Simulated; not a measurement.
# RbHgBr3: a trial structure relaxed

Aim: relax RbHgBr3 from this start, rhombohedral perovskite type (R-3c, No. 167), and see where it ends.

Method: DFT PBE, scalar-relativistic, plane waves, PAW.

### Step 1. The system as given

It takes space group R-3c (No. 167, trigonal). The conventional cell has a = 7.054 Å, b = 7.054 Å, c = 17.239 Å, α = 90.00°, β = 90.00°, γ = 120.00°. Rb (site symmetry 32) has 12 Br at 3.35 to 3.70 Å as nearest neighbours. Hg (site symmetry -3) has 6 Br at 2.50 Å as nearest neighbours. 

Structure file:

```xyz
10
Lattice="3.5269 2.0362 5.7465 -3.5269 2.0362 5.7465 0.0000 -4.0725 5.7465" Properties=species:S:1:pos:R:3 pbc="T T T"
Rb    0.0000    0.0000   12.9296
Rb    0.0000    0.0000    4.3099
Hg    0.0000    0.0000    8.6197
Hg    0.0000    0.0000    0.0000
Br   -0.1763   -2.0362    7.1831
Br   -1.6753    1.1708    7.1831
Br    0.1763    2.0362   10.0564
Br   -1.8516   -0.8654   10.0564
Br    1.6753   -1.1708   10.0564
Br    1.8516    0.8654    7.1831
```

### Step 2. Quick check of gap, pressure and forces

The input, input.yaml:

```yaml
crystal:
  lattice:
    - [3.5268521452, 2.0362290354, 5.746487948]
    - [-3.5268521452, 2.0362290354, 5.746487948]
    - [0.0, -4.0724580709, 5.746487948]
  atoms:
    - { symbol: Rb, position: [0.75, 0.75, 0.75] }
    - { symbol: Rb, position: [0.25, 0.25, 0.25] }
    - { symbol: Hg, position: [0.5, 0.5, 0.5] }
    - { symbol: Hg, position: [0.0, 0.0, 0.0] }
    - { symbol: Br, position: [0.225, 0.275, 0.75] }
    - { symbol: Br, position: [0.275, 0.75, 0.225] }
    - { symbol: Br, position: [0.775, 0.725, 0.25] }
    - { symbol: Br, position: [0.25, 0.775, 0.725] }
    - { symbol: Br, position: [0.725, 0.25, 0.775] }
    - { symbol: Br, position: [0.75, 0.225, 0.275] }
basis:
  ecutwfc: 420
kpoints:
  mp_grid: { grid: [3, 3, 3] }
hamiltonian:
  xc: pbe
scf:
  occupations: { method: gaussian, width: 0.1 }
  lower_state_search: "off"
output:
  forces: true
  stress: true
  eigenvalues: true
```

Started as:

```console
dft run input.yaml --threads 1 --pin off --max-ram 2560MiB --backend cpu --events-out ev --progress --plain --runs-dir out
```

Output, shortened:

```text
[...]
SCF converged after 6 iterations
Free energy (F): -50864.947095 eV
[...]
E sigma→0 (E₀):  -50864.942566 eV
Entropy (-TS):   -0.009058 eV (-0.906 meV/atom)
Fermi energy:    8.986233 eV
[...]
--- Forces (eV/Å), atoms counted from 1 ---
  atom   1  Rb    -0.00000000    -0.00000000    -0.00000000
  atom   2  Rb     0.00000000     0.00000000     0.00000000
  atom   3  Hg     0.00000000     0.00000000    -0.00000000
  atom   4  Hg     0.00000000     0.00000000     0.00000000
  atom   5  Br    -0.29314081     0.00000000     0.00000000
  atom   6  Br     0.14657040     0.25386739     0.00000000
  atom   7  Br     0.29314081     0.00000000    -0.00000000
  atom   8  Br    -0.14657040     0.25386739     0.00000000
[...]
--- Stress (GPa, compression-positive) ---
       22.505358       0.000000       0.000000
        0.000000      22.505358       0.000000
        0.000000       0.000000      22.056164
  P = ⅓ Tr σ = 22.3556 GPa (223.556 kbar)
--- Band table (eV; the first three rows and the last of 6) ---
[...]
```

Wall time 5.7 s (1 thread of Intel Xeon at 2.70GHz, shared host); peak memory 0.52 GiB.

From the probe: pressure 22.4 GPa, largest force 0.29 eV/Å, gap on this mesh none (metal). With stress or forces this large, a rough relaxation on a coarse mesh goes ahead of the careful one.

### Step 3. A loose first relaxation

Edit input.yaml of step 2 so:

```diff
@@ -29 +29,6 @@
   eigenvalues: true
+relax:
+  adjacent_minimum: "off"
+  f_tol: 0.04
+  max_steps: 70
+  cell: { stress_tol: 0.4 }
```

Started as:

```console
dft run input.yaml --threads 1 --pin off --max-ram 2560MiB --backend cpu --events-out ev --progress --plain --runs-dir out
```

Output:

```text
Warning: RAYON_NUM_THREADS=1 ignored (pool sized by the plan → 1); use --threads N
Engine: dft, x86_64-unknown-linux-gnu
Pseudopotentials: kind: paw
Pseudopotential: Rb, paw, valence charge 9, recommended cutoff 420 eV (normal), Rb.paw
Pseudopotential: Hg, paw, valence charge 20, recommended cutoff 420 eV (normal), Hg.paw
Pseudopotential: Br, paw, valence charge 7, recommended cutoff 420 eV (normal), Br.paw
Functional definition: PBE
  parameter kappa = 0.804
  parameter beta = 0.06672455060314922
  exchange = pbe_x(kappa = kappa, mu = beta*pi^2/3)
  correlation = pbe_c(beta = beta)
Crystal: 10 atoms, lattice volume = 247.610 Å³
Basis set: ecut = 420 eV, 4909 PW (Γ), exchange–correlation on 96×96×96 points (8 copies of the dense FFT grid, shifted against one another)
Bands: 60, of which v1, the nominal top of the filled ones, is band 50 counted from 1 (49 counted from 0)
Symmetry: 12 space group operations
Space group: R-3c (ITA 167), of the structure as read, at distance tolerance 6.3e-5 Å
k-points: 6 of 27
Non-local potential: Rb, projectors of the file, l = 0: 3, l = 1: 2, l = 2: 2
Non-local potential: Hg, projectors of the file, l = 0: 3, l = 1: 2, l = 2: 2, l = 3: 1
Non-local potential: Br, projectors of the file, l = 0: 2, l = 1: 2, l = 2: 2
PAW form: soft (Blöchl's): semilocal exchange-correlation on the pseudo side does not see the compensation charge
PAW one-centre angular grid: Rb, 110 points (default); XC on 64 Gauss nodes
PAW one-centre angular grid: Hg, 590 points (default); XC on 64 Gauss nodes
PAW one-centre angular grid: Br, 110 points (default); XC on 64 Gauss nodes
Initial density: superposition of atomic densities (neutral atoms: chi_scale 0, normalization atom), corrected by the library's trained network
Initial wavefunctions: pseudopotential atomic-orbital guess
Functional: x = pbe(κ = 0.804, μ = 0.2195149727645171), c = pbe(β = 0.06672455060314922)
SCF iter   1: F=—  HF=-50864.945023 eV  |F-HF|=—  |Δ(HF+E_count)|=         —  Δρ=9.00e-4  dr2=1.18e-3  ethr=1.77e-3  ⟨swp⟩=10.3  Hψ=1900  notcnv=0  defer=7
preconditioner: auto → LDOS  [insulator: Δε(μ)=0.261 eV  Ē_g=12.485 eV  σ=0.100 eV  W_gap=0.83  n_scr=58 (ndim 8)  ℏωp=21.1 eV  f_vac=0.012  D(μ)=1.80/eV (n_scr^D=8)  ε∞_Penn≈3.9  β→1.0]
SCF iter   2: F=—  HF=-50864.947483 eV  |F-HF|=—  |Δ(HF+E_count)|=   2.46e-3  Δρ=4.21e-4  dr2=4.91e-4  ethr=1.18e-6  ⟨swp⟩=3.2  Hψ=917  notcnv=0  defer=9
SCF iter   3: F=—  HF=-50864.947301 eV  |F-HF|=—  |Δ(HF+E_count)|=   1.82e-4  Δρ=8.62e-5  dr2=1.43e-5  ethr=4.91e-7  ⟨swp⟩=2.0  Hψ=595  notcnv=0  defer=9
SCF iter   4: F=—  HF=-50864.947096 eV  |F-HF|=—  |Δ(HF+E_count)|=   2.04e-4  Δρ=2.48e-5  dr2=2.69e-6  ethr=1.43e-8  ⟨swp⟩=2.3  Hψ=602  notcnv=0  defer=9
SCF iter   5: F=—  HF=-50864.947095 eV  |F-HF|=—  |Δ(HF+E_count)|=   1.01e-6  Δρ=9.13e-6  dr2=3.35e-7  ethr=2.69e-9  ⟨swp⟩=2.0  Hψ=572  notcnv=0  defer=9
SCF iter   6: F=-50864.947095 eV  HF=-50864.947095 eV  |F-HF|=2.49e-8  |Δ(HF+E_count)|=   1.01e-7  Δρ=3.92e-6  dr2=3.49e-8  ethr=1.00e-10  ⟨swp⟩=13.3  Hψ=1850  notcnv=0
SCF 1 converged in 6 iterations: F = -50864.947095 eV  dr2 = 3.49e-8
relax step   1: F+E_penalty+E_count = -50864.94709523 eV  Δ(F+E_penalty+E_count) = +0.000e0 eV  max|allowed force component| = 2.931e-1 eV/Å  Δτ_max = 0.0000 Å  P = +22.356 GPa  Ω = 247.610 Å³  (6 SCF iters, dr2 threshold 1.00e-7 eV, accepted)
Crystal: 10 atoms, lattice volume = 285.364 Å³
Basis set: ecut = 420 eV, 5595 PW (Γ), exchange–correlation on 96×96×96 points (8 copies of the dense FFT grid, shifted against one another)
Initial density: handed on by an earlier stage of this run
Initial wavefunctions: those handed on with the density
iter 1 solved again at ethr=7.00e-5 eV; its pass at ethr=3.10e-3 eV (dr2=7.00e-2 eV) is discarded
SCF iter   1: F=—  HF=-50868.582202 eV  |F-HF|=—  |Δ(HF+E_count)|=         —  Δρ=3.06e-3  dr2=6.98e-2  ethr=7.00e-5  ⟨swp⟩=2.5  Hψ=1967  notcnv=0
preconditioner: auto → LDOS  [insulator: Δε(μ)=0.471 eV  Ē_g=11.966 eV  σ=0.100 eV  W_gap=0.85  n_scr=58 (ndim 8)  ℏωp=19.7 eV  f_vac=0.032  D(μ)=1.72/eV (n_scr^D=8)  ε∞_Penn≈3.7  β→1.0]
SCF iter   2: F=—  HF=-50868.560332 eV  |F-HF|=—  |Δ(HF+E_count)|=   2.19e-2  Δρ=2.10e-3  dr2=1.77e-2  ethr=6.98e-5  ⟨swp⟩=4.0  Hψ=728  notcnv=0
SCF iter   3: F=—  HF=-50868.552314 eV  |F-HF|=—  |Δ(HF+E_count)|=   8.02e-3  Δρ=3.92e-4  dr2=4.61e-4  ethr=1.77e-5  ⟨swp⟩=2.0  Hψ=611  notcnv=0
SCF iter   4: F=—  HF=-50868.551977 eV  |F-HF|=—  |Δ(HF+E_count)|=   3.37e-4  Δρ=9.73e-5  dr2=3.43e-5  ethr=4.61e-7  ⟨swp⟩=2.0  Hψ=641  notcnv=0
SCF iter   5: F=—  HF=-50868.551971 eV  |F-HF|=—  |Δ(HF+E_count)|=   6.29e-6  Δρ=3.75e-5  dr2=4.10e-6  ethr=3.43e-8  ⟨swp⟩=2.2  Hψ=590  notcnv=0
SCF iter   6: F=-50868.551969 eV  HF=-50868.551970 eV  |F-HF|=1.17e-7  |Δ(HF+E_count)|=   1.37e-6  Δρ=8.61e-6  dr2=1.92e-7  ethr=1.00e-9  ⟨swp⟩=11.7  Hψ=1961  notcnv=0
SCF 2 converged in 6 iterations: F = -50868.551969 eV  dr2 = 1.92e-7
relax step   2: F+E_penalty+E_count = -50868.55196941 eV  Δ(F+E_penalty+E_count) = -3.605e0 eV  max|allowed force component| = 1.800e-1 eV/Å  Δτ_max = 0.0152 Å  P = +9.575 GPa  Ω = 285.364 Å³  energy of the carried Pulay correction = -5.777e-3 eV  (6 SCF iters, dr2 threshold 1.00e-6 eV, accepted)
Crystal: 10 atoms, lattice volume = 321.898 Å³
Basis set: ecut = 420 eV, 6273 PW (Γ), exchange–correlation on 96×96×96 points (8 copies of the dense FFT grid, shifted against one another)
iter 1 solved again at ethr=4.88e-5 eV; its pass at ethr=3.10e-3 eV (dr2=4.88e-2 eV) is discarded
SCF iter   1: F=—  HF=-50869.981017 eV  |F-HF|=—  |Δ(HF+E_count)|=         —  Δρ=2.36e-3  dr2=4.83e-2  ethr=4.88e-5  ⟨swp⟩=3.2  Hψ=2083  notcnv=0
preconditioner: auto → Resta (q_TF=auto, 2.245 Å⁻¹)  ε∞=3.6  [insulator: Δε(μ)=0.615 eV  Ē_g=11.506 eV  σ=0.100 eV  W_gap=0.86  n_scr=58 (ndim 8)  ℏωp=18.5 eV  f_vac=0.056  D(μ)=1.72/eV (n_scr^D=0)  ε∞_Penn≈3.6]
SCF iter   2: F=—  HF=-50869.967110 eV  |F-HF|=—  |Δ(HF+E_count)|=   1.39e-2  Δρ=1.44e-3  dr2=2.16e-2  ethr=4.83e-5  ⟨swp⟩=1.0  Hψ=360  notcnv=0
SCF iter   3: F=—  HF=-50869.958092 eV  |F-HF|=—  |Δ(HF+E_count)|=   9.02e-3  Δρ=4.83e-4  dr2=8.22e-4  ethr=2.16e-5  ⟨swp⟩=2.8  Hψ=665  notcnv=0
SCF iter   4: F=—  HF=-50869.957923 eV  |F-HF|=—  |Δ(HF+E_count)|=   1.69e-4  Δρ=1.44e-4  dr2=9.95e-5  ethr=8.22e-7  ⟨swp⟩=2.0  Hψ=623  notcnv=0
SCF iter   5: F=—  HF=-50869.957899 eV  |F-HF|=—  |Δ(HF+E_count)|=   2.46e-5  Δρ=3.14e-5  dr2=2.68e-6  ethr=9.95e-8  ⟨swp⟩=2.0  Hψ=613  notcnv=0
SCF iter   6: F=-50869.957903 eV  HF=-50869.957903 eV  |F-HF|=6.05e-8  |Δ(HF+E_count)|=   4.34e-6  Δρ=9.36e-6  dr2=2.69e-7  ethr=1.00e-9  ⟨swp⟩=12.8  Hψ=1845  notcnv=0
SCF 3 converged in 6 iterations: F = -50869.957903 eV  dr2 = 2.69e-7
relax step   3: F+E_penalty+E_count = -50869.95790280 eV  Δ(F+E_penalty+E_count) = -1.406e0 eV  max|allowed force component| = 1.138e-1 eV/Å  Δτ_max = 0.0388 Å  P = +3.125 GPa  Ω = 321.898 Å³  energy of the carried Pulay correction = -1.065e-2 eV  (6 SCF iters, dr2 threshold 1.00e-6 eV, accepted)
[... 11 lines left out ...]
relax step   4: F+E_penalty+E_count = -50870.23428958 eV  Δ(F+E_penalty+E_count) = -2.764e-1 eV  max|allowed force component| = 7.849e-2 eV/Å  Δτ_max = 0.0465 Å  P = +0.699 GPa  Ω = 343.456 Å³  energy of the carried Pulay correction = -1.324e-2 eV  (6 SCF iters, dr2 threshold 1.00e-6 eV, accepted)
[... 10 lines left out ...]
relax step   5: F+E_penalty+E_count = -50870.26838664 eV  Δ(F+E_penalty+E_count) = -3.410e-2 eV  max|allowed force component| = 5.849e-2 eV/Å  Δτ_max = 0.0421 Å  P = -0.057 GPa  Ω = 351.267 Å³  energy of the carried Pulay correction = -1.414e-2 eV  (5 SCF iters, dr2 threshold 1.00e-6 eV, accepted)
[... 11 lines left out ...]
relax step   6: F+E_penalty+E_count = -50870.28205936 eV  Δ(F+E_penalty+E_count) = -1.367e-2 eV  max|allowed force component| = 3.816e-2 eV/Å  Δτ_max = 0.0467 Å  P = -0.265 GPa  Ω = 352.859 Å³  energy of the carried Pulay correction = -1.432e-2 eV  (6 SCF iters, dr2 threshold 2.14e-7 eV, accepted)
[... 12 lines left out ...]
relax step   7: F+E_penalty+E_count = -50870.29327516 eV  Δ(F+E_penalty+E_count) = -1.122e-2 eV  max|allowed force component| = 1.523e-2 eV/Å  Δτ_max = 0.0850 Å  P = -0.259 GPa  Ω = 351.062 Å³  energy of the carried Pulay correction = -1.411e-2 eV  (7 SCF iters, accepted)
Basis set: ecut = 420 eV, 6843 PW (Γ), exchange–correlation on 108×108×108 points (8 copies of the dense FFT grid, shifted against one another)
Initial wavefunctions: pseudopotential atomic-orbital guess (no wavefunctions were taken with the density)
iter 1 solved again at ethr=2.35e-6 eV; its pass at ethr=3.10e-3 eV (dr2=2.35e-3 eV) is discarded
SCF iter   1: F=—  HF=-50870.301363 eV  |F-HF|=—  |Δ(HF+E_count)|=         —  Δρ=9.83e-4  dr2=3.09e-4  ethr=2.35e-6  ⟨swp⟩=3.7  Hψ=2623  notcnv=0
preconditioner: auto → Resta (q_TF=auto, 2.213 Å⁻¹)  ε∞=3.5  [insulator: Δε(μ)=0.866 eV  Ē_g=11.138 eV  σ=0.100 eV  W_gap=0.88  n_scr=58 (ndim 8)  ℏωp=17.7 eV  f_vac=0.090  D(μ)=1.78/eV (n_scr^D=0)  ε∞_Penn≈3.5]
SCF iter   2: F=—  HF=-50870.333839 eV  |F-HF|=—  |Δ(HF+E_count)|=   3.25e-2  Δρ=4.77e-4  dr2=4.45e-5  ethr=3.09e-7  ⟨swp⟩=2.0  Hψ=648  notcnv=0
SCF iter   3: F=—  HF=-50870.344405 eV  |F-HF|=—  |Δ(HF+E_count)|=   1.06e-2  Δρ=1.38e-4  dr2=5.62e-6  ethr=4.45e-8  ⟨swp⟩=2.7  Hψ=714  notcnv=0
SCF iter   4: F=—  HF=-50870.345222 eV  |F-HF|=—  |Δ(HF+E_count)|=   8.17e-4  Δρ=4.85e-6  dr2=4.03e-8  ethr=5.62e-9  ⟨swp⟩=2.2  Hψ=600  notcnv=0
SCF iter   5: F=—  HF=-50870.345222 eV  |F-HF|=—  |Δ(HF+E_count)|=   5.03e-7  Δρ=1.57e-6  dr2=8.19e-9  ethr=6.40e-12  ⟨swp⟩=11.0  Hψ=1851  notcnv=0
SCF iter   6: F=-50870.345223 eV  HF=-50870.345223 eV  |F-HF|=3.00e-9  |Δ(HF+E_count)|=   3.47e-8  Δρ=4.09e-7  dr2=9.90e-10  ethr=6.40e-12  ⟨swp⟩=4.0  Hψ=1105  notcnv=0
SCF 8 converged in 6 iterations: F = -50870.345223 eV  dr2 = 9.90e-10
relax step   8: F+E_penalty+E_count = -50870.34522252 eV  Δ(F+E_penalty+E_count) = -5.195e-2 eV  max|allowed force component| = 1.545e-2 eV/Å  Δτ_max = 0.0000 Å  P = +0.071 GPa  Ω = 351.062 Å³  stress off target by 1.28e-1 GPa  SCF on the basis re-selected at this cell (its energy is not comparable with the rows above)  (6 SCF iters)
basis re-selected at this cell: Δ(F+E_penalty+E_count) = -5.195e-2 eV, ΔP = +0.330 GPa vs the last step (what re-selecting the basis moved, of the pressure what is left beyond the Pulay correction that the steps carried, after the strain that the cell walked since its last selection, with what the two solves' SCF thresholds leave and, on support functions, any second-order correction that the steps lacked; it is no measure of the basis error at this ecutwfc). The dense FFT grid was sized anew with the basis: this SCF ran on 54×54×54 points, the steps before it on 48×48×48, so part of this shift can come from that change (see relax.cell in the input reference). This SCF's stress stands 1.28e-1 GPa from its target on what of the cell is left free (relax.cell.stress_tol is 4.00e-1 GPa) and its largest allowed force component is 1.54e-2 eV/Å (relax.f_tol is 4.00e-2 eV/Å): within both
SCF converged after 6 iterations
Free energy (F): -50870.345223 eV
Harris-Foulkes:  -50870.345223 eV  (|F-HF|=3.00e-9)
Internal energy: -50870.336298 eV  (E = F + TS)
E sigma→0 (E₀):  -50870.340760 eV
Entropy (-TS):   -0.008925 eV (-0.892 meV/atom)
Fermi energy:    3.316864 eV
--- Per-component energies (eV) ---
  E_band       = -1422.704520
  E_kinetic    = 2386.059928
  E_local      = -11047.279151  (includes V_loc(G=0)·N_el)
  E_nonlocal   = 916.601790
  E_hartree    = 4380.783074
  E_xc         = -2284.599979
  E_vxc        = -1414.024580  (∫ρ·V_xc dr)
  E_paw        = -38605.612296  (= ΣΔE_a)
  E_vpaw       = -1025.632274  (= ΣTr[D̂ρ^β])
  E_aug_tail   = 0.001933  (compensation charges beyond the density's cutoff)
  E_ewald      = -6616.291596
  E_smearing   = -0.008925  (= −TS)
  E_closure    = 0.000000  (closes the sum)
  Σ components = -50870.345223   (vs F -50870.345223, Δ=0.00e0)
--- Forces (eV/Å), atoms counted from 1 ---
  atom   1  Rb    -0.00000000    -0.00000000     0.00000000
  atom   2  Rb     0.00000000     0.00000000    -0.00000000
  atom   3  Hg    -0.00000000     0.00000000    -0.00000000
  atom   4  Hg    -0.00000000    -0.00000000    -0.00000000
  atom   5  Br     0.01544805     0.00000000    -0.00000000
  atom   6  Br    -0.00772403    -0.01337841    -0.00000000
  atom   7  Br    -0.01544805    -0.00000000     0.00000000
  atom   8  Br     0.00772403    -0.01337841    -0.00000000
  atom   9  Br     0.00772403     0.01337841     0.00000000
  atom  10  Br    -0.00772403     0.01337841     0.00000000
  max |Σ_I F_I| component: 8.67e-18 eV/Å
--- Stress (GPa, compression-positive) ---
        0.127666       0.000000      -0.000000
        0.000000       0.127666       0.000000
       -0.000000       0.000000      -0.041746
  P = ⅓ Tr σ = 0.0712 GPa (0.712 kbar)
--- Band table (eV; the first three rows and the last of 6) ---
  k-point 0: bands = ["-110.3233", "-110.3233", "-58.8067", "-58.8067", "-58.8067", "-58.8067", "-58.8056", "-58.8056", "-22.1166", "-22.1155", "-10.5366", "-10.1896", "-10.1896", "-10.1338", "-10.1338", "-10.1315", "-6.2262", "-6.2144", "-6.2144", "-6.2066", "-6.1998", "-6.1998", "-2.9147", "-2.9147", "-2.3757", "-2.3666", "-2.3666", "-2.2547", "-2.2547", "-2.2523", "-2.1482", "-2.1070", "-2.1070", "0.3459", "0.3459", "0.5291", "1.4733", "1.5426", "1.5491", "1.5491", "1.9203", "2.2278", "2.2278", "2.3415", "2.3415", "2.4945", "2.6353", "2.6353", "3.2320", "3.2339", "3.2339", "7.6670", "7.6928", "8.1370", "8.3227", "8.3227", "9.0875", "9.3969", "9.3969", "10.2706"]
  k-point 1: bands = ["-110.3233", "-110.3233", "-58.8067", "-58.8067", "-58.8067", "-58.8067", "-58.8056", "-58.8056", "-22.1163", "-22.1157", "-10.4591", "-10.2846", "-10.1745", "-10.1492", "-10.1349", "-10.1331", "-6.2187", "-6.2141", "-6.2015", "-6.2009", "-6.1947", "-6.1902", "-2.7655", "-2.7599", "-2.3870", "-2.3763", "-2.3391", "-2.3343", "-2.3328", "-2.2829", "-2.2813", "-2.2774", "-1.7334", "-0.6367", "0.9075", "0.9818", "1.4808", "1.5547", "1.6292", "1.7068", "1.7962", "1.9596", "2.2355", "2.2766", "2.3894", "2.4474", "2.5135", "2.5758", "2.7164", "2.8544", "4.0977", "6.0063", "8.3002", "8.9476", "9.1841", "9.4438", "9.5301", "9.8646", "9.9952", "10.4172"]
  k-point 2: bands = ["-110.3233", "-110.3233", "-58.8067", "-58.8067", "-58.8067", "-58.8067", "-58.8056", "-58.8056", "-22.1163", "-22.1157", "-10.4501", "-10.2414", "-10.1984", "-10.1685", "-10.1602", "-10.1227", "-6.2118", "-6.2068", "-6.2032", "-6.1979", "-6.1974", "-6.1880", "-2.9157", "-2.7380", "-2.6778", "-2.3703", "-2.3228", "-2.3177", "-2.2932", "-2.2889", "-2.2529", "-2.1071", "-1.4350", "0.0762", "0.4565", "0.5762", "1.3955", "1.4756", "1.5401", "1.6881", "1.7301", "1.9726", "2.1731", "2.2016", "2.3006", "2.3038", "2.3622", "2.3877", "2.6760", "3.2292", "4.6177", "6.6522", "8.4544", "8.7443", "8.9570", "9.6026", "9.7439", "9.9838", "10.3567", "10.3608"]
  k-point 5: bands = ["-110.3233", "-110.3233", "-58.8067", "-58.8067", "-58.8067", "-58.8067", "-58.8056", "-58.8056", "-22.1160", "-22.1160", "-10.3538", "-10.3496", "-10.1877", "-10.1791", "-10.1427", "-10.1369", "-6.2050", "-6.2047", "-6.2023", "-6.1946", "-6.1936", "-6.1902", "-2.8497", "-2.7666", "-2.5306", "-2.3851", "-2.3366", "-2.3206", "-2.3201", "-2.2944", "-2.2876", "-2.2787", "-0.9533", "-0.7500", "0.6613", "1.0616", "1.3885", "1.4615", "1.4831", "1.7179", "1.7837", "1.9255", "2.0697", "2.2237", "2.2701", "2.3288", "2.3632", "2.3667", "2.5996", "2.7681", "5.4534", "5.6330", "9.1706", "9.2483", "9.3350", "9.8058", "10.1120", "10.2796", "10.3206", "10.4438"]
--- Relaxed structure (7 steps of the walk, 7 accepted, 1 SCFs on fresh bases) ---
  F+E_penalty+E_count = -50870.34522252 eV   max|allowed force component| = 1.545e-2 eV/Å   (the final SCF, on the basis selected at the relaxed cell)
  cell:  # Å, volume = 351.0615 Å³
    - [3.9921811387111594, 2.3048868550701918, 6.35875562129402]
    - [-3.9921811387111594, 2.3048868550701918, 6.35875562129402]
    - [-2.0200509727177262e-33, -4.609773710195711, 6.358755621273964]
  atoms:
    - { symbol: Rb, position: [0.7499999999999999, 0.7499999999999999, 0.7499999999999998] }
    - { symbol: Rb, position: [0.24999999999999997, 0.24999999999999997, 0.24999999999999994] }
    - { symbol: Hg, position: [0.49999999999999994, 0.49999999999999994, 0.4999999999999999] }
    - { symbol: Hg, position: [1.191608604234828e-19, -1.7595615688614968e-19, 5.679529646174422e-20] }
    - { symbol: Br, position: [0.18611717184083432, 0.31388282815916574, 0.7499999999999999] }
    - { symbol: Br, position: [0.3138828281591656, 0.7499999999999999, 0.18611717184083415] }
    - { symbol: Br, position: [0.8138828281591655, 0.6861171718408341, 0.24999999999999978] }
    - { symbol: Br, position: [0.24999999999999994, 0.8138828281591657, 0.6861171718408341] }
    - { symbol: Br, position: [0.6861171718408342, 0.24999999999999994, 0.8138828281591657] }
    - { symbol: Br, position: [0.75, 0.1861171718408342, 0.3138828281591656] }
```

It took 53 s on 1 thread of Intel Xeon at 2.70GHz, shared host; peak memory 0.63 GiB.

Step by step:

| step | energy from step 1 (eV/cell) | largest force component (eV/Å) | pressure (GPa) | volume (Å³) |
| --- | --- | --- | --- | --- |
| 1 | 0.0000 | 0.2931 | 22.36 | 247.61 |
| 2 | -3.6049 | 0.1800 | 9.58 | 285.36 |
| 3 | -5.0108 | 0.1138 | 3.12 | 321.90 |
| 4 | -5.2872 | 0.0785 | 0.70 | 343.46 |
| 5 | -5.3213 | 0.0585 | -0.06 | 351.27 |
| 6 | -5.3350 | 0.0382 | -0.27 | 352.86 |
| 7 | -5.3462 | 0.0152 | -0.26 | 351.06 |
| 8 | -5.3981 | 0.0154 | 0.07 | 351.06 |

Step 1 is the start. Step 8 repeats the geometry before it on a plane-wave basis chosen anew for that cell, so its energy need not be comparable with the rows above.

Lengths and angles in the start's conventional setting:

|  | before | after | change |
| --- | --- | --- | --- |
| a (Å) | 7.054 | 7.984 | +13.2 % |
| b (Å) | 7.054 | 7.984 | +13.2 % |
| c (Å) | 17.239 | 19.076 | +10.7 % |
| volume (Å³/atom) | 24.76 | 35.11 | +41.8 % |
| shortest distance (Å) | 2.498 | 2.846 | +13.9 % |
| space group (0.01 Å) | R-3c | R-3c | same |

Forces and stress were held to the start's 12 operations: a distortion of lower symmetry was not tested.

(Continued in part 2 of 2.)
